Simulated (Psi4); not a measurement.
# C2H7BO (SMILES CBOC): a chain of runs

Aim: a geometry optimisation (HF/STO-3G), then vibrational wavenumbers of C2H7BO. 

The results are computed with Psi4 1.11.

## (1) The structure to begin with

C2H7BO: 11 atoms, total charge 0, spin state singlet. As SMILES, `CBOC`. The shape is that of a PBE0-D4/def2-TZVP (4 decimals) optimisation. This is one conformer, not always the lowest. The run starts from this shape.

Bond lengths: C1–B2 1.560 Å, B2–O3 1.348 Å, O3–C4 1.411 Å, C1–H5 1.091 Å, C1–H6 1.096 Å, C1–H7 1.096 Å, B2–H8 1.208 Å, C4–H9 1.092 Å, C4–H10 1.094 Å, C4–H11 1.092 Å. Some angles: C1–B2–O3 119.6°, B2–O3–C4 122.3°, C1–B2–H8 122.0°, O3–B2–H8 118.4°, B2–C1–H5 113.4°, B2–C1–H6 110.3°, B2–C1–H7 110.1°, O3–C4–H9 109.0°, O3–C4–H10 111.4°, O3–C4–H11 109.1°.

## (2) A structure relaxation at HF/STO-3G (density fitting) (run 1)

Input file c2h7bo.sdf:

```

     RDKit          3D

 11 10  0  0  0  0  0  0  0  0999 V2000
   -1.3062    1.3417   -0.3647 C   0  0  0  0  0  0  0  0  0  0  0  0
   -0.4347    0.2067    0.2571 B   0  0  0  0  0  0  0  0  0  0  0  0
    0.6266   -0.2671   -0.4252 O   0  0  0  0  0  0  0  0  0  0  0  0
    1.4544   -1.2897    0.0839 C   0  0  0  0  0  0  0  0  0  0  0  0
   -0.9660    1.6570   -1.3526 H   0  0  0  0  0  0  0  0  0  0  0  0
   -2.3514    1.0213   -0.4376 H   0  0  0  0  0  0  0  0  0  0  0  0
   -1.3157    2.2146    0.2979 H   0  0  0  0  0  0  0  0  0  0  0  0
   -0.6787   -0.2682    1.3408 H   0  0  0  0  0  0  0  0  0  0  0  0
    1.4464   -2.1330   -0.6101 H   0  0  0  0  0  0  0  0  0  0  0  0
    1.1138   -1.6261    1.0674 H   0  0  0  0  0  0  0  0  0  0  0  0
    2.4768   -0.9142    0.1637 H   0  0  0  0  0  0  0  0  0  0  0  0
  2  1  1  0
  3  2  1  0
  4  3  1  0
  5  1  1  0
  6  1  1  0
  7  1  1  0
  8  2  1  0
  9  4  1  0
 10  4  1  0
 11  4  1  0
M  END
$$$$
```

Input file run_ase.py:

```python
import numpy as np
from ase.calculators.psi4 import Psi4
from ase.io import read
from ase.optimize import BFGS

a = read('c2h7bo.sdf')
calc = Psi4(atoms=a, method='hf', basis='STO-3G', memory='1600MB', num_threads=1, charge=0, multiplicity=1, label='calc', reference='rhf')
a.calc = calc

opt = BFGS(a)
done = opt.run(fmax=0.02, steps=60)
print('converged:', done)
for s, p in zip(a.symbols, a.positions):
    print(f'{s:2s} {p[0]:12.6f} {p[1]:12.6f} {p[2]:12.6f}')
```

Launch:

```
$ python run_ase.py
```

calc.dat:

```text
gradient() will perform analytic gradient computation.

   => Loading Basis Set <=

    Name: STO-3G
    Role: ORBITAL
    Keyword: BASIS

         ---------------------------------------------------------
                                   SCF
                              RHF Reference
                        1 Threads,   1525 MiB Core
         ---------------------------------------------------------

  ==> Geometry <==

    Molecular point group: c1
    Full point group: C1

    Geometry (in Angstrom), charge = 0, multiplicity = 1:

       Center              X                  Y                   Z               Mass
    ------------   -----------------  -----------------  -----------------  -----------------
         C           -1.427511810025     1.366859987831    -0.239306382324    12.000000000000
         B           -0.540381609727     0.217531756362     0.382642421257    11.009305360000
         O            0.503316902402    -0.230784778040    -0.316048667530    15.994914619570
         C            1.340046925068    -1.267259620243     0.202704753166    12.000000000000
         H           -1.083197619392     1.673168736918    -1.219739896601     1.007825032230
         H           -2.459781289969     1.043072909113    -0.327746087775     1.007825032230
         H           -1.423761451148     2.237921479820     0.408549734098     1.007825032230
         H           -0.791777240664    -0.228476164981     1.430697951037     1.007825032230
         H            1.336060031643    -2.114367355402    -0.489394039140     1.007825032230
         H            1.012993639567    -1.614552901396     1.185497544924     1.007825032230
         H            2.365923558395    -0.896248385247     0.283946568688     1.007825032230

  Running in c1 symmetry.

  Rotational constants: A =      1.20984  B =      0.12881  C =      0.12165 [cm^-1]
  Rotational constants: A =  36270.23305  B =   3861.56950  C =   3647.00766 [MHz]
  Nuclear repulsion =  114.555279218991103

  Charge       = 0
  Multiplicity = 1
  Electrons    = 32
  Nalpha       = 16
  Nbeta        = 16

  ==> Algorithm <==

  SCF Algorithm Type is DF.
  DIIS enabled.
  MOM disabled.
  Fractional occupation disabled.
  Guess Type is SAD.
  Energy threshold   = 1.00e-08
  Density threshold  = 1.00e-08
  Integral threshold = 1.00e-12

  ==> Primary Basis <==

  Basis Set: STO-3G
    Blend: STO-3G
    Number of shells: 19
    Number of basis functions: 27
    Number of Cartesian functions: 27
    Spherical Harmonics?: true
    Max angular momentum: 1

   => Loading Basis Set <=

    Name: (STO-3G AUX)
    Role: JKFIT
    Keyword: DF_BASIS_SCF

  ==> Integral Setup <==

  DFHelper Memory: AOs need 0.004 GiB; user supplied 1.118 GiB.
  SCF_SUBTYPE=INCORE selected. In-core MEM_DF algorithm will be used.
  Using in-core AOs.

  ==> MemDFJK: Density-Fitted J/K Matrices <==

    J tasked:                   Yes
    K tasked:                   Yes
    wK tasked:                   No
    Memory [MiB]:              1144
    Algorithm:                 Core
    Schwarz Cutoff:           1E-12
    Mask sparsity (%):       0.8230
    Fitting Condition:        1E-10

   => Auxiliary Basis Set <=

  Basis Set: (STO-3G AUX)
    Blend: DEF2-UNIVERSAL-JKFIT
    Number of shells: 142
    Number of basis functions: 428
    Number of Cartesian functions: 500
    Spherical Harmonics?: true
    Max angular momentum: 4

  Minimum eigenvalue in the overlap matrix is 2.1310577154E-01.
  Reciprocal condition number of the overlap matrix is 8.9555891096E-02.
    Using symmetric orthogonalization.

  ==> Pre-Iterations <==

  SCF Guess: Superposition of Atomic Densities via on-the-fly atomic UHF (no occupation information).

   -------------------------
    Irrep   Nso     Nmo
   -------------------------
     A         27      27
   -------------------------
    Total      27      27
   -------------------------

  ==> Iterations <==

                           Total Energy        Delta E     RMS |[F,P]|

   @DF-RHF iter SAD:  -173.71010995827342   -1.73710e+02   0.00000e+00
   @DF-RHF iter   1:  -177.12255249916231   -3.41244e+00   8.93958e-03 DIIS/ADIIS
   @DF-RHF iter   2:  -177.15879218897140   -3.62397e-02   2.98997e-03 DIIS/ADIIS
   @DF-RHF iter   3:  -177.16253487580673   -3.74269e-03   5.86696e-04 DIIS/ADIIS
   @DF-RHF iter   4:  -177.16277348056687   -2.38605e-04   1.25602e-04 DIIS/ADIIS
   @DF-RHF iter   5:  -177.16278792224622   -1.44417e-05   3.69238e-05 DIIS
   @DF-RHF iter   6:  -177.16278935744407   -1.43520e-06   8.56709e-06 DIIS
   @DF-RHF iter   7:  -177.16278944532425   -8.78802e-08   1.87702e-06 DIIS
   @DF-RHF iter   8:  -177.16278944954348   -4.21923e-09   4.41566e-07 DIIS
   @DF-RHF iter   9:  -177.16278944974283   -1.99350e-10   9.43892e-08 DIIS
   @DF-RHF iter  10:  -177.16278944975082   -7.98650e-12   1.21576e-08 DIIS
   @DF-RHF iter  11:  -177.16278944975076    5.68434e-14   2.67168e-09 DIIS
  Energy and wave function converged.

  ==> Post-Iterations <==

    Orbital Energies [Eh]
    ---------------------

    Doubly Occupied:

       1A    -20.300445     2A    -11.109421     3A    -10.986426
       4A     -7.407577     5A     -1.313253     6A     -0.914682
       7A     -0.879882     8A     -0.657706     9A     -0.590633
      10A     -0.583477    11A     -0.547690    12A     -0.506000
      13A     -0.477622    14A     -0.443025    15A     -0.391577
      16A     -0.370191

    Virtual:

      17A      0.320448    18A      0.548750    19A      0.663925
      20A      0.681466    21A      0.700231    22A      0.711201
      23A      0.749967    24A      0.758084    25A      0.778921
      26A      0.823690    27A      0.970171

    Final Occupation by Irrep:
              A
    DOCC [    16 ]
    NA   [    16 ]
    NB   [    16 ]

  @DF-RHF Final Energy:  -177.16278944975076

   => Energetics <=

    Nuclear Repulsion Energy =            114.5552792189911031
    One-Electron Energy =                -468.4769234176180817
    Two-Electron Energy =                 176.7588547488761890
    Total Energy =                       -177.1627894497507612

Computation Completed

Properties will be evaluated at   0.000000,   0.000000,   0.000000 [a0]

Properties computed using the SCF density matrix

 Multipole Moments:

 ------------------------------------------------------------------------------------
     Multipole            Electronic (a.u.)      Nuclear  (a.u.)        Total (a.u.)
 ------------------------------------------------------------------------------------

 L = 1.  Multiply by 2.5417464519 to convert [e a0] to [Debye]
 Dipole X            :          0.7656703           -0.4605310            0.3051393
 Dipole Y            :         -0.2809591           -0.1143264           -0.3952855
 Dipole Z            :         -0.6078890            0.8258571            0.2179681
 Magnitude           :                                                    0.5448585

 ------------------------------------------------------------------------------------

	total time  =          1 seconds =       0.02 minutes

         ------------------------------------------------------------
                                   SCF GRAD
         ------------------------------------------------------------

  ==> Geometry <==

    Molecular point group: c1
    Full point group: C1

    Geometry (in Angstrom), charge = 0, multiplicity = 1:

       Center              X                  Y                   Z               Mass
    ------------   -----------------  -----------------  -----------------  -----------------
         C           -1.427511810025     1.366859987831    -0.239306382324    12.000000000000
         B           -0.540381609727     0.217531756362     0.382642421257    11.009305360000
         O            0.503316902402    -0.230784778040    -0.316048667530    15.994914619570
         C            1.340046925068    -1.267259620243     0.202704753166    12.000000000000
         H           -1.083197619392     1.673168736918    -1.219739896601     1.007825032230
         H           -2.459781289969     1.043072909113    -0.327746087775     1.007825032230
         H           -1.423761451148     2.237921479820     0.408549734098     1.007825032230
         H           -0.791777240664    -0.228476164981     1.430697951037     1.007825032230
         H            1.336060031643    -2.114367355402    -0.489394039140     1.007825032230
         H            1.012993639567    -1.614552901396     1.185497544924     1.007825032230
         H            2.365923558395    -0.896248385247     0.283946568688     1.007825032230

  Nuclear repulsion =  114.555279218991103

  ==> Basis Set <==

  Basis Set: STO-3G
    Blend: STO-3G
    Number of shells: 19
    Number of basis functions: 27
    Number of Cartesian functions: 27
    Spherical Harmonics?: true
    Max angular momentum: 1

  ==> DFJKGrad: Density-Fitted SCF Gradients <==

    Gradient:                    1
    J tasked:                  Yes
    K tasked:                  Yes
    wK tasked:                  No
    Integrals threads:           1
    Memory [MiB]:             1144
    Schwarz Cutoff:          1E-12
    Fitting Condition:       1E-10

   => Auxiliary Basis Set <=

  Basis Set: (STO-3G AUX)
    Blend: DEF2-UNIVERSAL-JKFIT
    Number of shells: 142
    Number of basis functions: 428
    Number of Cartesian functions: 500
    Spherical Harmonics?: true
    Max angular momentum: 4

  -Total Gradient:
     Atom            X                  Y                   Z
    ------   -----------------  -----------------  -----------------
       1       -0.000013575046    -0.000069000626     0.000111944611
       2        0.000052093560    -0.000073737371     0.000011381502
       3        0.000075796508     0.000085599232    -0.000245931010
       4       -0.000103380197     0.000070789763     0.000038984494
       5        0.000152957963    -0.000184893440     0.000070049998
       6       -0.000122323021    -0.000167202621    -0.000174328441
       7        0.000234229686     0.000163570056     0.000061500887
       8        0.000105768228    -0.000171290529     0.000126875783
       9       -0.000101896427     0.000142017870     0.000046858597
      10       -0.000113872847     0.000133623853    -0.000050683169
      11       -0.000165798407     0.000070523813     0.000003346747

	total time  =          0 seconds =       0.00 minutes
```

On the terminal:

```text
Step     Time          Energy          fmax
BFGS:    0 hh:mm:ss    -4820.778760        2.081013
BFGS:    1 hh:mm:ss    -4820.821931        1.234142
BFGS:    2 hh:mm:ss    -4820.839663        0.445438
BFGS:    3 hh:mm:ss    -4820.842486        0.203219
BFGS:    4 hh:mm:ss    -4820.844040        0.102735
BFGS:    5 hh:mm:ss    -4820.844768        0.057364
BFGS:    6 hh:mm:ss    -4820.844911        0.036326
BFGS:    7 hh:mm:ss    -4820.845017        0.022119
BFGS:    8 hh:mm:ss    -4820.845053        0.015027
converged: True
C     -1.315387     1.344690    -0.355779
B     -0.428257     0.195362     0.266169
O      0.615441    -0.252954    -0.432522
C      1.452171    -1.289429     0.086232
H     -0.971073     1.650999    -1.336213
H     -2.347657     1.020903    -0.444219
H     -1.311637     2.215752     0.292077
H     -0.679653    -0.250646     1.314225
H      1.448185    -2.136537    -0.605867
H      1.125118    -1.636723     1.069024
H      2.478048    -0.918418     0.167473
```

It took 4.8 s on 1 thread of Intel Xeon 6975P-C (Granite Rapids), shared host; peak memory 0.21 GiB.

Step by step:

```csv
step,energy from the first frame kept (eV),largest force (eV/Å)
0,0.0000,2.0810
1,-0.0432,1.2341
2,-0.0609,0.4454
3,-0.0637,0.2032
4,-0.0653,0.1027
5,-0.0660,0.0574
6,-0.0662,0.0363
7,-0.0663,0.0221
8,-0.0663,0.0150
```

After the run. Bond lengths: C1–B2 1.579 Å, B2–O3 1.334 Å, O3–C4 1.430 Å, C1–H5 1.083 Å, C1–H6 1.085 Å, C1–H7 1.086 Å, B2–H8 1.166 Å, C4–H9 1.094 Å, C4–H10 1.092 Å, C4–H11 1.094 Å. Some angles: C1–B2–O3 118.5°, B2–O3–C4 120.8°, C1–B2–H8 120.7°, O3–B2–H8 120.7°, B2–C1–H5 112.6°, B2–C1–H6 110.4°, B2–C1–H7 110.3°, O3–C4–H9 109.3°, O3–C4–H10 112.4°, O3–C4–H11 109.3°.

## (3) The harmonic vibrations at HF/STO-3G (density fitting) (run 2)

Input file c2h7bo_ase.py:

```python
import numpy as np
from ase.calculators.psi4 import Psi4
from ase import Atoms
from ase.vibrations import Vibrations

atoms = Atoms(['C', 'B', 'O', 'C', 'H', 'H', 'H', 'H', 'H', 'H', 'H'], positions=[
    [-1.311455, 1.342375, -0.357582],
    [-0.424325, 0.193046, 0.264367],
    [0.619373, -0.255270, -0.434324],
    [1.456103, -1.291745, 0.084429],
    [-0.967141, 1.648683, -1.338016],
    [-2.343725, 1.018587, -0.446022],
    [-1.307705, 2.213436, 0.290274],
    [-0.675721, -0.252962, 1.312422],
    [1.452116, -2.138853, -0.607670],
    [1.129050, -1.639038, 1.067222],
    [2.481980, -0.920734, 0.165671],
])
calc = Psi4(atoms=atoms, method='hf', basis='STO-3G', memory='1600MB', num_threads=1, charge=0, multiplicity=1, label='c2h7bo')
atoms.calc = calc

vib = Vibrations(atoms, delta=0.005)
vib.run()
vib.summary()
```

Launch:

```
$ python c2h7bo_ase.py
```

c2h7bo.dat, cut to the lines that bear on the results:

```text
[...]
  Running in c1 symmetry.
[...]
  Nuclear repulsion =  114.552856792545924
[...]
  Multiplicity = 1
[...]
  Nalpha       = 16
  Nbeta        = 16
[...]
    Number of basis functions: 27
[...]
   @DF-RHF iter   1:  -177.12255488662058   -3.41273e+00   8.93875e-03 DIIS/ADIIS
[...]
   @DF-RHF iter  11:  -177.16278623757870   -2.84217e-14   2.67232e-09 DIIS
[...]
  @DF-RHF Final Energy:  -177.16278623757870
   => Energetics <=
    Nuclear Repulsion Energy =            114.5528567925459242
    One-Electron Energy =                -468.4721061772188477
    Two-Electron Energy =                 176.7564631470942231
    Total Energy =                       -177.1627862375787004
[...]
 Multipole Moments:
 ------------------------------------------------------------------------------------
     Multipole            Electronic (a.u.)      Nuclear  (a.u.)        Total (a.u.)
 ------------------------------------------------------------------------------------
 L = 1.  Multiply by 2.5417464519 to convert [e a0] to [Debye]
 Dipole X            :          0.7654525           -0.4605314            0.3049211
 Dipole Y            :         -0.2806778           -0.1143277           -0.3950056
 Dipole Z            :         -0.6116754            0.8300554            0.2183800
 Magnitude           :                                                    0.5446982
[...]
  -Total Gradient:
     Atom            X                  Y                   Z
    ------   -----------------  -----------------  -----------------
       1       -0.000012787912    -0.000064870220     0.000117418130
       2        0.000062547519    -0.000085594294    -0.000010026771
       3       -0.000106627264     0.000088477755    -0.000221087152
       4       -0.000295233419    -0.000039899839    -0.000755661877
       5        0.000152971727    -0.000185264181     0.000069907709
       6       -0.000122925173    -0.000167521841    -0.000174741694
       7        0.000233084124     0.000164187507     0.000060190110
       8        0.000107196178    -0.000172078046     0.000127864787
       9       -0.000377585639     0.000049068847     0.000067481596
      10        0.000249279290     0.000274996761     0.000041580542
      11        0.000110080568     0.000138497550     0.000677074619
[...]
```

The script printed:

```text
---------------------
  #    meV     cm^-1
---------------------
  0    1.8i     14.9i
  1    1.8i     14.8i
  2    0.0i      0.1i
  3    0.0i      0.0i
  4    0.0       0.0
  5    2.4      19.1
  6   11.1      89.2
  7   16.0     128.7
  8   26.7     215.3
  9   37.8     304.6
 10   65.6     529.3
 11  107.5     866.7
 12  116.5     939.9
 13  147.8    1192.0
 14  150.1    1210.3
 15  152.4    1228.9
 16  165.8    1337.3
 17  166.9    1346.0
 18  176.9    1427.2
 19  206.2    1663.2
 20  213.7    1723.2
 21  219.4    1769.9
 22  223.4    1802.1
 23  224.2    1808.2
 24  227.7    1836.8
 25  228.0    1839.3
 26  398.1    3210.6
 27  437.7    3530.7
 28  440.7    3554.8
 29  459.4    3705.2
 30  460.6    3714.8
 31  461.4    3721.1
 32  464.6    3747.3
---------------------
Zero-point energy: 3.004 eV
```

Run time: 30 s. Hardware: 1 thread of Intel Xeon 6975P-C (Granite Rapids), shared host; peak memory 0.26 GiB.

## (4) Results

| quantity | value |
| --- | --- |
| run 1, HF/STO-3G: total energy at the end | -177.16279 Eh |
| run 1, HF/STO-3G: dipole moment | 1.38 D |
| run 1, HF/STO-3G: HOMO energy | -10.07 eV |
| run 1, HF/STO-3G: LUMO energy | 8.72 eV |
| run 1, HF/STO-3G: HOMO–LUMO gap | 18.79 eV |

The optimisation (run 1, HF/STO-3G) took 8 steps and changed the energy by -0.066 eV.
